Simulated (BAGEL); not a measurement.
# AlGeH5 (SMILES [AlH2][GeH3]) at 3 levels

We compute a comparison of 3 runs (HF/STO-3G, HF/6-31G*, HF/def2-TZVP) of AlGeH5. 

The calculation is run with BAGEL 1.2.2.

4 further runs of the same task are left out: 4 that didn't finish. Runs told in other sessions of the task aren't counted.

## (1) The structure to begin with

AlGeH5 has 7 atoms, charge 0, and is taken as a singlet. SMILES: `[AlH2][GeH3]`. The Al1–H3 distance was set to 3.493 Å, away from the relaxed value. At this shape a bond of the SMILES string is far longer than usual.

Bond lengths: Al1–Ge2 2.477 Å, Al1–H4 1.588 Å, Ge2–H5 1.541 Å, Ge2–H6 1.544 Å, Ge2–H7 1.541 Å. Angles: Al1–Ge2–H5 113.2°, Al1–Ge2–H6 110.3°, Al1–Ge2–H7 113.1°, Ge2–Al1–H4 120.3°, H5–Ge2–H6 106.3°, H5–Ge2–H7 107.2°, H6–Ge2–H7 106.3°.

## (2) The energy at HF/STO-3G (density fitting with qzvpp-jkfit) (run 1)

The input, calc.json:

```json
{ "bagel": [

{
  "title": "molecule",
  "basis": "sto-3g",
  "df_basis": "qzvpp-jkfit",
  "angstrom": true,
  "geometry": [
    { "atom": "Al", "xyz": [      -1.432264,      -0.254456,      -0.900182 ] },
    { "atom": "Ge", "xyz": [      -0.869364,       2.145344,      -1.146782 ] },
    { "atom": "H", "xyz": [       0.625200,      -2.362300,       0.977100 ] },
    { "atom": "H", "xyz": [      -2.744764,      -0.843556,      -1.571682 ] },
    { "atom": "H", "xyz": [      -1.403264,       2.762244,      -2.454082 ] },
    { "atom": "H", "xyz": [      -1.493864,       2.963144,       0.004718 ] },
    { "atom": "H", "xyz": [       0.646236,       2.420044,      -1.098582 ] }
  ]
},

{ "title": "hf" },

{ "title": "print", "file": "orbitals.molden", "orbitals": true }

]}
```

On the command line:

```sh
$ BAGEL_NUM_THREADS=1 BAGEL calc.json > calc.out
```

The program printed:

```text
* using 1 threads per process

  ===============================================================
  ===============================================================

  *** Geometry ***

  { "atom" : "Al", "xyz" : [     -2.706587,     -0.480852,     -1.701097 ] },
  { "atom" : "Ge", "xyz" : [     -1.642860,      4.054113,     -2.167104 ] },
  { "atom" : "H", "xyz" : [      1.181457,     -4.464100,      1.846451 ] },
  { "atom" : "H", "xyz" : [     -5.186852,     -1.594090,     -2.970049 ] },
  { "atom" : "H", "xyz" : [     -2.651785,      5.219885,     -4.637543 ] },
  { "atom" : "H", "xyz" : [     -2.822994,      5.599531,      0.008916 ] },
  { "atom" : "H", "xyz" : [      1.221209,      4.573220,     -2.076019 ] },

  Number of auxiliary basis functions:      484

  Since a DF basis is specified, we compute 2- and 3-index integrals:
    o Being stored without compression. Storage requirement is 0.004 GB

  Number of basis functions:       32
  Number of electrons      :       50

    * METHOD: MOLECULE                             0.14

  *** RHF ***

  === Nuclear Repulsion ===
   143.6444978003

      * DIIS with orbital gradients will be used.

  === RHF iteration (sto-3g) ===
      0      -2293.20003392          0.00965082           0.02
      1      -2292.97349991          0.01371050           0.02
      2      -2293.30322754          0.00634122           0.02
[... 9 lines of this table left out ...]
     12      -2293.34649627          0.00000000           0.02
    * SCF iteration converged.

    * Permanent dipole moment:
           (    0.941003,    -0.668852,     0.819179) a.u.

    * METHOD: HF                                   0.36

    * METHOD: PRINT                                0.00

  ===============================================================
```

It took 0.65 s on 1 thread of Arm Neoverse V2, shared host; peak memory 0.076 GiB.

## (3) A single-point energy at HF/6-31G(d) (density fitting with qzvpp-jkfit, spherical functions) (run 2)

The input, calc.json:

```json
{ "bagel" : [

{
  "title" : "molecule",
  "basis" : "6-31gs.json",
  "df_basis" : "qzvpp-jkfit",
  "angstrom" : true,
  "geometry" : [
    { "atom" : "Al", "xyz" : [   -1.432264,   -0.254456,   -0.900182 ] },
    { "atom" : "Ge", "xyz" : [   -0.869364,    2.145344,   -1.146782 ] },
    { "atom" : "H", "xyz" : [    0.625200,   -2.362300,    0.977100 ] },
    { "atom" : "H", "xyz" : [   -2.744764,   -0.843556,   -1.571682 ] },
    { "atom" : "H", "xyz" : [   -1.403264,    2.762244,   -2.454082 ] },
    { "atom" : "H", "xyz" : [   -1.493864,    2.963144,    0.004718 ] },
    { "atom" : "H", "xyz" : [    0.646236,    2.420044,   -1.098582 ] }
  ]
},
{ "title" : "hf" },
{ "title" : "print", "file" : "orbitals.molden", "orbitals" : true }

]}
```

The basis set 6-31G* is read from a file made from the Basis Set Exchange's data (not shown).

On the command line:

```sh
$ BAGEL_NUM_THREADS=1 BAGEL calc.json > calc.out
```

The program printed:

```text
* using 1 threads per process

  ===============================================================
  ===============================================================

  *** Geometry ***

  { "atom" : "Al", "xyz" : [     -2.706587,     -0.480852,     -1.701097 ] },
  { "atom" : "Ge", "xyz" : [     -1.642860,      4.054113,     -2.167104 ] },
  { "atom" : "H", "xyz" : [      1.181457,     -4.464100,      1.846451 ] },
  { "atom" : "H", "xyz" : [     -5.186852,     -1.594090,     -2.970049 ] },
  { "atom" : "H", "xyz" : [     -2.651785,      5.219885,     -4.637543 ] },
  { "atom" : "H", "xyz" : [     -2.822994,      5.599531,      0.008916 ] },
  { "atom" : "H", "xyz" : [      1.221209,      4.573220,     -2.076019 ] },

  Number of auxiliary basis functions:      484

  Since a DF basis is specified, we compute 2- and 3-index integrals:
    o Being stored without compression. Storage requirement is 0.014 GB

  Number of basis functions:       60
  Number of electrons      :       50

    * METHOD: MOLECULE                             0.19

  *** RHF ***

  === Nuclear Repulsion ===
   143.6444978003

      * DIIS with orbital gradients will be used.

  === RHF iteration (6-31gs.json) ===
      0      -2319.60527875          0.00912730           0.04
      1      -2319.67424190          0.00428666           0.04
      2      -2319.68598795          0.00133228           0.04
[... 8 lines of this table left out ...]
     11      -2319.68737329          0.00000001           0.04
    * SCF iteration converged.

    * Permanent dipole moment:
           (    0.947485,    -1.096414,     0.928316) a.u.

    * METHOD: HF                                   0.68

    * METHOD: PRINT                                0.01

  ===============================================================
```

Run time: 1 s. Hardware: 1 thread of Arm Neoverse V2, shared host; peak memory 0.094 GiB.

## (4) The energy at HF/def2-TZVP (density fitting with qzvpp-jkfit) (run 3)

The input, input.json:

```json
{ "bagel" : [

{
  "title" : "molecule",
  "basis" : "def2-tzvp.json",
  "df_basis" : "qzvpp-jkfit",
  "angstrom" : true,
  "geometry" : [
    { "atom" : "Al", "xyz" : [   -1.432264,   -0.254456,   -0.900182 ] },
    { "atom" : "Ge", "xyz" : [   -0.869364,    2.145344,   -1.146782 ] },
    { "atom" : "H", "xyz" : [    0.625200,   -2.362300,    0.977100 ] },
    { "atom" : "H", "xyz" : [   -2.744764,   -0.843556,   -1.571682 ] },
    { "atom" : "H", "xyz" : [   -1.403264,    2.762244,   -2.454082 ] },
    { "atom" : "H", "xyz" : [   -1.493864,    2.963144,    0.004718 ] },
    { "atom" : "H", "xyz" : [    0.646236,    2.420044,   -1.098582 ] }
  ]
},
{ "title" : "hf" },
{ "title" : "print", "file" : "orbitals.molden", "orbitals" : true }

]}
```

The basis set def2-TZVP is read from a file made from the Basis Set Exchange's data (not shown).

On the command line:

```sh
$ BAGEL_NUM_THREADS=1 BAGEL input.json > input.out
```

The program printed:

```text
* using 1 threads per process

  ===============================================================
  ===============================================================

  *** Geometry ***

[... 20 lines left out ...]
  === Nuclear Repulsion ===
   143.6444978003

      * DIIS with orbital gradients will be used.

  === RHF iteration (def2-tzvp.json) ===
      0      -2319.91858361          0.00773699           0.10
      1      -2319.99813777          0.00335516           0.10
      2      -2320.00960468          0.00104186           0.10
[... 9 lines of this table left out ...]
     12      -2320.01107652          0.00000001           0.09
    * SCF iteration converged.

    * Permanent dipole moment:
           (    1.157677,    -1.394243,     1.147520) a.u.

    * METHOD: HF                                   1.52

    * METHOD: PRINT                                0.02

  ===============================================================
```

Wall time 1.9 s (1 thread of Arm Neoverse V2, shared host); peak memory 0.16 GiB.

## (5) All runs side by side

```tsv
run	level	energy (Eh)	dipole moment (D)	HOMO energy (eV)	LUMO energy (eV)	wall time
1	HF/STO-3G (density fitting with qzvpp-jkfit)	-2293.346496	3.60	-2.35	3.10	0.65 s
2	HF/6-31G* (density fitting with qzvpp-jkfit, spherical functions)	-2319.687373	4.37	-7.21	-0.51	1 s
3	HF/def2-TZVP (density fitting with qzvpp-jkfit)	-2320.011077	5.45	-7.34	-0.76	1.9 s
```

## (6) Summary of results

| quantity | value |
| --- | --- |
| run 3: total energy | -2320.01108 Eh |
| run 3: dipole moment | 5.45 D |
| run 3: HOMO energy | -7.34 eV |
| run 3: LUMO energy | -0.76 eV |
| run 3: HOMO–LUMO gap | 6.59 eV |

What this shows: The dipole moment (its size) runs from 3.60 D (HF/STO-3G) to 5.45 D (HF/def2-TZVP). The HOMO–LUMO gap runs from 5.45 eV (HF/STO-3G) to 6.70 eV (HF/6-31G*). In run 1 the basis is minimal, so the values are rough. In all runs a closed-shell determinant meets a far-stretched bond; if it breaks into open shells, such a determinant describes it badly, and no broken-symmetry solution was shown. All runs together took 3.6 s, the longest 1.9 s.
